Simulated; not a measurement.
# NiF2: the cost of one run

Program: an electronic-structure code. Level of theory: DFT PBE, scalar-relativistic, plane waves, PAW. These are calculated values, not measurements.

**1. Starting point**

The structure is hexagonal, space group P6/mmm (No. 191). Conventional cell: a = 2.743 Å, b = 2.743 Å, c = 18.000 Å, α = 90.00°, β = 90.00°, γ = 120.00°. Ni (site symmetry 6/mmm) has 2 F at 1.87 Å as nearest neighbours. F (site symmetry 6mm) has 1 Ni at 1.87 Å as nearest neighbours.

Structure file:

```cif
data_structure
_symmetry_space_group_name_H-M 'P6/mmm'
_symmetry_Int_Tables_number 191
_cell_length_a 2.7427
_cell_length_b 2.7427
_cell_length_c 18.0000
_cell_angle_alpha 90.000
_cell_angle_beta 90.000
_cell_angle_gamma 120.000
_cell_volume 117.26
loop_
_atom_site_label
_atom_site_type_symbol
_atom_site_symmetry_multiplicity
_atom_site_Wyckoff_symbol
_atom_site_fract_x
_atom_site_fract_y
_atom_site_fract_z
_atom_site_occupancy
Ni1 Ni 1 b 0.00000 0.00000 0.50000 1
F1 F 2 e 0.00000 0.00000 0.60402 1
```

A structure generator made this guess: species swapped into a sheet modelled on a layer of AgF2, with Ni on the Ag sites. Lengths come from tabulated atomic sizes and are only a guess.

Only a and b are periodic; c spans vacuum, so the box's volume, pressure and space group aren't properties of the sheet.

**2. Probe: one point on a coarse mesh**

Input file input.yaml:

```yaml
crystal:
  lattice:
    - [2.74265895, 0.0, 0.0]
    - [-1.37132948, 2.37521193, 0.0]
    - [0.0, 0.0, 18.0]
  atoms:
    - { symbol: Ni, position: [0.0, 0.0, 0.5], spin: 2.0 }
    - { symbol: F, position: [0.0, 0.0, 0.6040167] }
    - { symbol: F, position: [0.0, 0.0, 0.3959833] }
  periodic: [true, true, false]
basis:
  ecutwfc: 420
kpoints:
  mp_grid: { grid: [6, 6, 1] }
hamiltonian:
  xc: pbe
scf:
  occupations: { method: gaussian, width: 0.1 }
  lower_state_search: "off"
output:
  forces: true
  stress: true
  eigenvalues: true
  populations: true
magnetization:
  spin_polarized: true
```

Run with:

```
dft run input.yaml --threads 1 --pin off --max-ram 2048MiB --backend cpu --events-out ev --progress --plain --runs-dir out
```

Q: Estimate wall time and peak memory on 1 thread of Arm Neoverse V2, shared host.

About 5.7 s, with a peak of 0.41 GiB.
